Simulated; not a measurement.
# CH4AlBrF2O: two geometries relaxed, part 2 of 2

Are the two ends of the reaction (exchange4) separate minima, and which lies lower? Each is relaxed from a guess. Meant to form: Al1–Br7, H6–O2; to break: Al1–O2, H6–Br7. The start is a guess near the saddle point, from which both ends are pulled out.

RKS PBE-D4/def2-SVP. Earlier steps stand in the parts before.

## (5) A restrained relaxation towards end B

Springs on the bonds that form and break draw the guess towards this end; the thresholds are loose.

Input file input.yaml:

```yaml
crystal:
  periodic: [false, false, false]
  atoms:
    - { symbol: Al, position_ang: [-1.2367, 1.2555, -0.5636] }
    - { symbol: O, position_ang: [0.2382, -0.1399, 0.2279] }
    - { symbol: C, position_ang: [0.564, -1.4416, 0.6384] }
    - { symbol: F, position_ang: [-2.0302, 0.6388, -1.8558] }
    - { symbol: F, position_ang: [-1.9127, 2.0871, 0.6731] }
    - { symbol: H, position_ang: [1.1739, 0.6065, -0.1912] }
    - { symbol: Br, position_ang: [1.2866, 2.3341, -1.1769] }
    - { symbol: H, position_ang: [1.1008, -1.9705, -0.153] }
    - { symbol: H, position_ang: [1.1782, -1.3979, 1.5422] }
    - { symbol: H, position_ang: [-0.3619, -1.972, 0.8588] }
basis:
  gaussian: { orbitals: def2-SVP }
hamiltonian:
  xc: pbe
  dispersion: d4
relax:
  f_tol: 0.15
  max_steps: 25
  restrain:
    - { distance: [0, 6], at: 2.41, k: 30.0 }
    - { distance: [5, 1], at: 0.97, k: 30.0 }
    - { distance: [0, 1], at: 3.17, k: 30.0 }
    - { distance: [5, 6], at: 2.81, k: 30.0 }
```

Run with:

```bash
$ dft run input.yaml --threads 4 --pin off --max-ram 5120MiB --backend cpu --events-out ev --progress --plain --runs-dir out
```

Standard output:

```text
Warning: RAYON_NUM_THREADS=4 ignored (pool sized by the plan → 4); use --threads N
The last accepted step is kept in <dir> (removed where the run ends without a failure and the disk answers)
Engine: dft, x86_64-unknown-linux-gnu
Functional definition: PBE
  parameter kappa = 0.804
  parameter beta = 0.06672455060314922
  exchange = pbe_x(kappa = kappa, mu = beta*pi^2/3)
  correlation = pbe_c(beta = beta)
1367 factors; their error is unknown
mean field evaluation 1: about -85181.6336 eV, gradient 7.0e1 eV
mean field evaluation 2: about -85145.1537 eV, gradient 1.6e2 eV
mean field evaluation 4: about -85190.6727 eV, gradient 1.1e1 eV
mean field evaluation 8: about -85190.9190 eV, gradient 2.1e-1 eV
mean field evaluation 16: about -85190.8154 eV, gradient 3.2e-4 eV
mean field -85190.81540825 eV, -3130.7047218446 hartree, gradient 7.6e-5 eV, S^2 0.000000; 0 other end points of the search recorded, 0 dependent functions left out
the calculation of the forces begins
reference -85190.81545363 eV, -3130.7047235124 hartree; 42, 42 occupied and 84, 84 virtual orbitals, 1367 factors
relax step   1: F+E_penalty+E_count = -85191.01263877 eV  Δ(F+E_penalty+E_count) = +0.000e0 eV  max|allowed force component| = 3.798e0 eV/Å  E_restraint = 28.51281006 eV  max|allowed force component, restraints' pulls added| = 2.784e1 eV/Å  Δτ_max = 0.0000 Å  (28 SCF iters, accepted)
  distance Al 0 - Br 6 = 2.8119 Å
  distance H 5 - O 1 = 1.2682 Å
  distance Al 0 - O 1 = 2.1792 Å
  distance H 5 - Br 6 = 1.9922 Å
these checks for a lower state are left out or cut short: starts, cluster_reference, orbital_swaps, neighbouring_geometries, increment
1367 factors; their error is unknown
mean field -85190.84326363 eV, -3130.7057455109 hartree, gradient 1.0e-5 eV, S^2 0.000000; 0 other end points of the search recorded, 0 dependent functions left out
the calculation of the forces begins
reference -85190.84330868 eV, -3130.7057471662 hartree; 42, 42 occupied and 84, 84 virtual orbitals, 1367 factors
relax step   2: F+E_penalty+E_count = -85191.03926389 eV  Δ(F+E_penalty+E_count) = -2.663e-2 eV  max|allowed force component| = 6.228e0 eV/Å  E_restraint = 12.46062046 eV  max|allowed force component, restraints' pulls added| = 1.701e1 eV/Å  Δτ_max = 0.1987 Å  (33 SCF iters, accepted)
  distance Al 0 - Br 6 = 2.6918 Å
  distance H 5 - O 1 = 1.0801 Å
  distance Al 0 - O 1 = 2.4746 Å
  distance H 5 - Br 6 = 2.3045 Å
these checks for a lower state are left out or cut short: starts, cluster_reference, orbital_swaps, neighbouring_geometries, increment
1367 factors; their error is unknown
mean field evaluation 32: about -85190.6700 eV, gradient 2.9e-4 eV
mean field -85190.66995319 eV, -3130.6993764698 hartree, gradient 9.8e-6 eV, S^2 0.000000; 0 other end points of the search recorded, 0 dependent functions left out
the calculation of the forces begins
reference -85190.66999765 eV, -3130.6993781034 hartree; 42, 42 occupied and 84, 84 virtual orbitals, 1367 factors
relax step   3: F+E_penalty+E_count = -85190.86706995 eV  Δ(F+E_penalty+E_count) = +1.722e-1 eV  max|allowed force component| = 5.468e0 eV/Å  E_restraint = 4.24480910 eV  max|allowed force component, restraints' pulls added| = 1.008e1 eV/Å  Δτ_max = 0.1972 Å  (34 SCF iters, accepted)
  distance Al 0 - Br 6 = 2.5658 Å
  distance H 5 - O 1 = 0.9516 Å
  distance Al 0 - O 1 = 2.7374 Å
  distance H 5 - Br 6 = 2.5431 Å
these checks for a lower state are left out or cut short: starts, cluster_reference, orbital_swaps, neighbouring_geometries, increment
1367 factors; their error is unknown
mean field -85190.73460525 eV, -3130.7017523892 hartree, gradient 1.0e-5 eV, S^2 0.000000; 0 other end points of the search recorded, 0 dependent functions left out
the calculation of the forces begins
reference -85190.73464932 eV, -3130.7017540087 hartree; 42, 42 occupied and 84, 84 virtual orbitals, 1367 factors
relax step   4: F+E_penalty+E_count = -85190.92590472 eV  Δ(F+E_penalty+E_count) = -5.883e-2 eV  max|allowed force component| = 4.413e0 eV/Å  E_restraint = 0.73445334 eV  max|allowed force component, restraints' pulls added| = 3.547e0 eV/Å  Δτ_max = 0.1950 Å  (29 SCF iters, accepted)
  distance Al 0 - Br 6 = 2.4386 Å
  distance H 5 - O 1 = 0.9501 Å
  distance Al 0 - O 1 = 2.9677 Å
  distance H 5 - Br 6 = 2.7274 Å
these checks for a lower state are left out or cut short: starts, cluster_reference, orbital_swaps, neighbouring_geometries, increment
1367 factors; their error is unknown
mean field -85191.07192659 eV, -3130.7141487195 hartree, gradient 2.3e-5 eV, S^2 0.000000; 0 other end points of the search recorded, 0 dependent functions left out
the calculation of the forces begins
reference -85191.07197168 eV, -3130.7141503769 hartree; 42, 42 occupied and 84, 84 virtual orbitals, 1367 factors
relax step   5: F+E_penalty+E_count = -85191.25932660 eV  Δ(F+E_penalty+E_count) = -3.334e-1 eV  max|allowed force component| = 3.317e0 eV/Å  E_restraint = 0.09197188 eV  max|allowed force component, restraints' pulls added| = 1.505e0 eV/Å  Δτ_max = 0.1946 Å  (28 SCF iters, accepted)
  distance Al 0 - Br 6 = 2.3676 Å
  distance H 5 - O 1 = 0.9709 Å
  distance Al 0 - O 1 = 3.1087 Å
  distance H 5 - Br 6 = 2.8339 Å
these checks for a lower state are left out or cut short: starts, cluster_reference, orbital_swaps, neighbouring_geometries, increment
1367 factors; their error is unknown
mean field -85191.26711267 eV, -3130.7213216758 hartree, gradient 9.0e-6 eV, S^2 0.000000; 0 other end points of the search recorded, 0 dependent functions left out
the calculation of the forces begins
reference -85191.26715825 eV, -3130.7213233509 hartree; 42, 42 occupied and 84, 84 virtual orbitals, 1367 factors
relax step   6: F+E_penalty+E_count = -85191.45199602 eV  Δ(F+E_penalty+E_count) = -1.927e-1 eV  max|allowed force component| = 2.411e0 eV/Å  E_restraint = 0.07188071 eV  max|allowed force component, restraints' pulls added| = 7.902e-1 eV/Å  Δτ_max = 0.2000 Å  (34 SCF iters, accepted)
  distance Al 0 - Br 6 = 2.3631 Å
  distance H 5 - O 1 = 0.9747 Å
  distance Al 0 - O 1 = 3.1246 Å
  distance H 5 - Br 6 = 2.8327 Å
these checks for a lower state are left out or cut short: starts, cluster_reference, orbital_swaps, neighbouring_geometries, increment
1367 factors; their error is unknown
mean field -85191.29900855 eV, -3130.7224938278 hartree, gradient 7.0e-6 eV, S^2 0.000000; 0 other end points of the search recorded, 0 dependent functions left out
the calculation of the forces begins
reference -85191.29905402 eV, -3130.7224954989 hartree; 42, 42 occupied and 84, 84 virtual orbitals, 1367 factors
relax step   7: F+E_penalty+E_count = -85191.48274178 eV  Δ(F+E_penalty+E_count) = -3.075e-2 eV  max|allowed force component| = 1.245e0 eV/Å  E_restraint = 0.03548479 eV  max|allowed force component, restraints' pulls added| = 4.391e-1 eV/Å  Δτ_max = 0.1948 Å  (29 SCF iters, accepted)
  distance Al 0 - Br 6 = 2.3674 Å
  distance H 5 - O 1 = 0.9790 Å
  distance Al 0 - O 1 = 3.1488 Å
  distance H 5 - Br 6 = 2.8143 Å
these checks for a lower state are left out or cut short: starts, cluster_reference, orbital_swaps, neighbouring_geometries, increment
1367 factors; their error is unknown
mean field evaluation 64: about -85191.1162 eV, gradient 1.0e1 eV
mean field -85191.34893327 eV, -3130.7243285274 hartree, gradient 6.8e-6 eV, S^2 0.000000; 0 other end points of the search recorded, 0 dependent functions left out
the calculation of the forces begins
reference -85191.34897848 eV, -3130.7243301887 hartree; 42, 42 occupied and 84, 84 virtual orbitals, 1367 factors
relax step   8: F+E_penalty+E_count = -85191.53361984 eV  Δ(F+E_penalty+E_count) = -5.088e-2 eV  max|allowed force component| = 1.489e0 eV/Å  E_restraint = 0.03318756 eV  max|allowed force component, restraints' pulls added| = 2.059e-1 eV/Å  Δτ_max = 0.2000 Å  (28 SCF iters, accepted)
  distance Al 0 - Br 6 = 2.3691 Å
  distance H 5 - O 1 = 0.9774 Å
  distance Al 0 - O 1 = 3.1486 Å
  distance H 5 - Br 6 = 2.8151 Å
these checks for a lower state are left out or cut short: starts, cluster_reference, orbital_swaps, neighbouring_geometries, increment
1367 factors; their error is unknown
mean field -85191.35252359 eV, -3130.7244604691 hartree, gradient 9.6e-6 eV, S^2 0.000000; 0 other end points of the search recorded, 0 dependent functions left out
the calculation of the forces begins
reference -85191.35256867 eV, -3130.7244621259 hartree; 42, 42 occupied and 84, 84 virtual orbitals, 1367 factors
relax step   9: F+E_penalty+E_count = -85191.53778709 eV  Δ(F+E_penalty+E_count) = -4.167e-3 eV  max|allowed force component| = 1.492e0 eV/Å  E_restraint = 0.03312672 eV  max|allowed force component, restraints' pulls added| = 1.650e-1 eV/Å  Δτ_max = 0.0412 Å  (28 SCF iters, accepted)
  distance Al 0 - Br 6 = 2.3686 Å
  distance H 5 - O 1 = 0.9765 Å
  distance Al 0 - O 1 = 3.1492 Å
  distance H 5 - Br 6 = 2.8146 Å
these checks for a lower state are left out or cut short: starts, cluster_reference, orbital_swaps, neighbouring_geometries, increment
1367 factors; their error is unknown
mean field -85191.35938300 eV, -3130.7247125478 hartree, gradient 2.3e-5 eV, S^2 0.000000; 0 other end points of the search recorded, 0 dependent functions left out
the calculation of the forces begins
reference -85191.35942766 eV, -3130.7247141891 hartree; 42, 42 occupied and 84, 84 virtual orbitals, 1367 factors
relax step  10: F+E_penalty+E_count = -85191.54721108 eV  Δ(F+E_penalty+E_count) = -9.424e-3 eV  max|allowed force component| = 1.438e0 eV/Å  E_restraint = 0.03297895 eV  max|allowed force component, restraints' pulls added| = 2.790e-1 eV/Å  Δτ_max = 0.1950 Å  (27 SCF iters, accepted)
  distance Al 0 - Br 6 = 2.3679 Å
  distance H 5 - O 1 = 0.9766 Å
  distance Al 0 - O 1 = 3.1528 Å
  distance H 5 - Br 6 = 2.8192 Å
these checks for a lower state are left out or cut short: starts, cluster_reference, orbital_swaps, neighbouring_geometries, increment
1367 factors; their error is unknown
mean field -85191.33595249 eV, -3130.7238514927 hartree, gradient 1.2e-5 eV, S^2 0.000000; 0 other end points of the search recorded, 0 dependent functions left out
the calculation of the forces begins
reference -85191.33599652 eV, -3130.7238531105 hartree; 42, 42 occupied and 84, 84 virtual orbitals, 1367 factors
relax step  11: F+E_penalty+E_count = -85191.52633427 eV  Δ(F+E_penalty+E_count) = +2.088e-2 eV  max|allowed force component| = 1.217e0 eV/Å  E_restraint = 0.03147402 eV  max|allowed force component, restraints' pulls added| = 6.411e-1 eV/Å  Δτ_max = 0.1543 Å  (30 SCF iters, rejected (line search))
  distance Al 0 - Br 6 = 2.3672 Å
  distance H 5 - O 1 = 0.9737 Å
  distance Al 0 - O 1 = 3.1542 Å
  distance H 5 - Br 6 = 2.8093 Å
these checks for a lower state are left out or cut short: starts, cluster_reference, orbital_swaps, neighbouring_geometries, increment
1367 factors; their error is unknown
mean field evaluation 96: about -85191.3700 eV, gradient 3.5e-4 eV
mean field -85191.36997022 eV, -3130.7251016212 hartree, gradient 9.9e-6 eV, S^2 0.000000; 0 other end points of the search recorded, 0 dependent functions left out
the calculation of the forces begins
reference -85191.37001457 eV, -3130.7251032510 hartree; 42, 42 occupied and 84, 84 virtual orbitals, 1367 factors
relax step  12: F+E_penalty+E_count = -85191.55974645 eV  Δ(F+E_penalty+E_count) = -1.254e-2 eV  max|allowed force component| = 1.503e0 eV/Å  E_restraint = 0.03478081 eV  max|allowed force component, restraints' pulls added| = 8.814e-2 eV/Å  Δτ_max = 0.0737 Å  (28 SCF iters, accepted)
  distance Al 0 - Br 6 = 2.3678 Å
  distance H 5 - O 1 = 0.9742 Å
  distance Al 0 - O 1 = 3.1472 Å
  distance H 5 - Br 6 = 2.8086 Å
1367 factors; their error is unknown
mean field -85191.36997022 eV, -3130.7251016212 hartree, gradient 9.9e-6 eV, S^2 0.000000; 1 other end points of the search recorded, 0 dependent functions left out
the calculation of the forces begins
reference -85191.37001457 eV, -3130.7251032510 hartree; 42, 42 occupied and 84, 84 virtual orbitals, 1367 factors
Total energy: -85191.55979080 eV, -3130.7320773987 hartree
Atom 0 at    -1.281333     1.689740    -0.869840 Å, force     1.502908    -0.025924     0.070587 eV/Å
Atom 1 at     0.527087    -0.152628     0.930160 Å, force    -0.554307     0.358838    -0.269702 eV/Å
Atom 2 at     0.671454    -1.534493     0.642996 Å, force     0.047565    -0.035649    -0.010294 eV/Å
Atom 3 at    -1.996264     0.501821    -1.789688 Å, force     0.031886     0.006307     0.020954 eV/Å
Atom 4 at    -2.168837     2.547685     0.241862 Å, force    -0.008276     0.008964     0.009616 eV/Å
Atom 5 at     1.250153     0.336586     0.497891 Å, force     0.176163     0.052007    -0.043994 eV/Å
Atom 6 at     0.920211     2.387035    -1.392907 Å, force    -1.154511    -0.348196     0.235795 eV/Å
Atom 7 at     0.775635    -1.753443    -0.445389 Å, force    -0.023354     0.019145     0.021225 eV/Å
Atom 8 at     1.543785    -1.979296     1.176727 Å, force    -0.012025    -0.004381    -0.027937 eV/Å
Atom 9 at    -0.241693    -2.042907     1.008088 Å, force    -0.006048    -0.031111    -0.006250 eV/Å
Dipole moment:     0.317270    -0.289934    -0.042538 e Å
```

Wall time 10 s (4 threads of Intel Xeon 6975P-C (Granite Rapids), shared host); peak memory 0.21 GiB.

The steps of the relaxation:

```
step  energy from step 1 (eV)  largest force component (eV/Å)
   1                   0.0000                          3.7977
   2                  -0.0266                          6.2285
   3                   0.1456                          5.4676
   4                   0.0867                          4.4127
   5                  -0.2467                          3.3168
   6                  -0.4394                          2.4109
   7                  -0.4701                          1.2446
   8                  -0.5210                          1.4894
   9                  -0.5251                          1.4918
  10                  -0.5346                          1.4381
 11x                  -0.5137                          1.2169
  12                  -0.5471                          1.5029
```

Step 1 is the start. 1 step was tried and not accepted (11; marked x where the table lists them). Energies and forces in the table leave out the springs, which the log lists apart; the run stops on the force with the springs' pull added.

After: Bond lengths: O2–C3 1.419 Å, Al1–F4 1.664 Å, Al1–F5 1.661 Å, O2–H6 0.974 Å, Al1–Br7 2.368 Å, C3–H8 1.115 Å, C3–H9 1.115 Å, C3–H10 1.107 Å. Angles: O2–C3–H8 113.5°, O2–C3–H9 111.8°, O2–C3–H10 107.3°, H8–C3–H9 108.4°, H8–C3–H10 108.0°, H9–C3–H10 107.7°, C3–O2–H6 108.9°, F4–Al1–F5 120.6°, F4–Al1–Br7 119.2°, F5–Al1–Br7 119.5°.

Pairs that crossed the distance rule for bonds on the way: came closer O2–H6; moved apart Al1–O2.

## (6) End point B

It starts where the restrained run ended.

Input file input.yaml:

```yaml
crystal:
  periodic: [false, false, false]
  atoms:
    - { symbol: Al, position_ang: [-1.281333, 1.68974, -0.86984] }
    - { symbol: O, position_ang: [0.527087, -0.152628, 0.93016] }
    - { symbol: C, position_ang: [0.671454, -1.534493, 0.642996] }
    - { symbol: F, position_ang: [-1.996264, 0.501821, -1.789688] }
    - { symbol: F, position_ang: [-2.168837, 2.547685, 0.241862] }
    - { symbol: H, position_ang: [1.250153, 0.336586, 0.497891] }
    - { symbol: Br, position_ang: [0.920211, 2.387035, -1.392907] }
    - { symbol: H, position_ang: [0.775635, -1.753443, -0.445389] }
    - { symbol: H, position_ang: [1.543785, -1.979296, 1.176727] }
    - { symbol: H, position_ang: [-0.241693, -2.042907, 1.008088] }
basis:
  gaussian: { orbitals: def2-SVP }
hamiltonian:
  xc: pbe
  dispersion: d4
relax:
  f_tol: 0.03
  max_steps: 50
```

Run with:

```bash
$ dft run input.yaml --threads 4 --pin off --max-ram 5120MiB --backend cpu --events-out ev --progress --plain --runs-dir out
```

Standard output, cut to the lines that bear on the results:

```text
Warning: RAYON_NUM_THREADS=4 ignored (pool sized by the plan → 4); use --threads N
[...]
[... 1 set-up line as earlier in the session ...]
[...]
1367 factors; their error is unknown
[...]
mean field -85191.36994863 eV, -3130.7251008274 hartree, gradient 1.9e-5 eV, S^2 0.000000; 0 other end points of the search recorded, 0 dependent functions left out
[...]
reference -85191.36999326 eV, -3130.7251024679 hartree; 42, 42 occupied and 84, 84 virtual orbitals, 1367 factors
relax step   1: F+E_penalty+E_count = -85191.55972485 eV  Δ(F+E_penalty+E_count) = +0.000e0 eV  max|allowed force component| = 1.504e0 eV/Å  Δτ_max = 0.0000 Å  (29 SCF iters, accepted)
[...]
relax step   4: F+E_penalty+E_count = -85192.42919856 eV  Δ(F+E_penalty+E_count) = -3.284e-1 eV  max|allowed force component| = 9.225e-1 eV/Å  Δτ_max = 0.1948 Å  (29 SCF iters, accepted)
[...]
Total energy: -85192.76720481 eV, -3130.7764490452 hartree
Atom 0 at    -0.803646     1.213111    -0.527009 Å, force     0.015328     0.021391     0.029207 eV/Å
Atom 1 at     0.447727     0.145771     0.521898 Å, force     0.005627    -0.021517     0.000066 eV/Å
Atom 2 at     0.397803    -1.303957     0.505169 Å, force     0.001160    -0.002478     0.005319 eV/Å
Atom 3 at    -1.433005    -0.026808    -1.474164 Å, force    -0.014603    -0.016702    -0.014492 eV/Å
Atom 4 at    -1.846506     1.907041     0.586831 Å, force     0.003201    -0.006903    -0.010590 eV/Å
Atom 5 at     1.349846     0.477664     0.320441 Å, force    -0.004488     0.013749    -0.004426 eV/Å
Atom 6 at     0.787403     2.567797    -1.463809 Å, force     0.000437     0.001032    -0.001513 eV/Å
Atom 7 at     0.651232    -1.696197    -0.499197 Å, force    -0.005244     0.002855     0.013433 eV/Å
Atom 8 at     1.088868    -1.697362     1.275166 Å, force    -0.010009     0.006369    -0.010613 eV/Å
Atom 9 at    -0.639524    -1.586959     0.754572 Å, force     0.008592     0.002205    -0.006392 eV/Å
Dipole moment:     0.726431    -0.816936     0.415017 e Å
```

It took 12 s on 4 threads of Intel Xeon 6975P-C (Granite Rapids), shared host; peak memory 0.22 GiB.

Relaxation path:

```
step  energy from step 1 (eV)  largest force component (eV/Å)
   1                   0.0000                          1.5037
   2                  -0.2490                          0.3868
   3                  -0.5411                          0.8570
   4                  -0.8695                          0.9225
   5                  -1.0277                          1.3077
   6                  -1.1297                          0.3310
   7                  -1.1711                          0.4005
   8                  -1.1934                          0.2293
   9                  -1.2013                          0.1278
  10                  -1.2043                          0.0756
  11                  -1.2062                          0.0556
  12                  -1.2072                          0.0479
  13                  -1.2074                          0.0292
```

Step 1 is the start.

After: Bond lengths: Al1–O2 1.951 Å, O2–C3 1.451 Å, Al1–F4 1.682 Å, Al1–F5 1.676 Å, O2–H6 0.982 Å, Al1–Br7 2.290 Å, C3–H8 1.108 Å, C3–H9 1.107 Å, C3–H10 1.104 Å. Angles (14 of 15 angles, heavy atoms first): Al1–O2–C3 121.2°, O2–Al1–F4 98.0°, O2–Al1–F5 105.6°, O2–Al1–Br7 95.6°, F4–Al1–F5 116.5°, F4–Al1–Br7 117.7°, F5–Al1–Br7 117.3°, Al1–O2–H6 107.1°, C3–O2–H6 111.5°, O2–C3–H8 110.9°, O2–C3–H9 109.0°, O2–C3–H10 106.6°, H8–C3–H9 111.2°, H8–C3–H10 109.2°.

Pairs that crossed the distance rule for bonds on the way: came closer Al1–O2.

## (7) Summary of results

What follows sums up all 2 parts.

```
                           quantity                     value
                              end A  17 moves, 1.694 eV lower
                              end B  12 moves, 1.207 eV lower
largest difference between the ends                    0.22 Å
            end B relative to end A                 +0.000 eV
```

**Reading.** Both starts fell into the same minimum (no atom differs by more than 0.22 Å), so from this start no second minimum was found and no band was run; another arrangement could still be one.
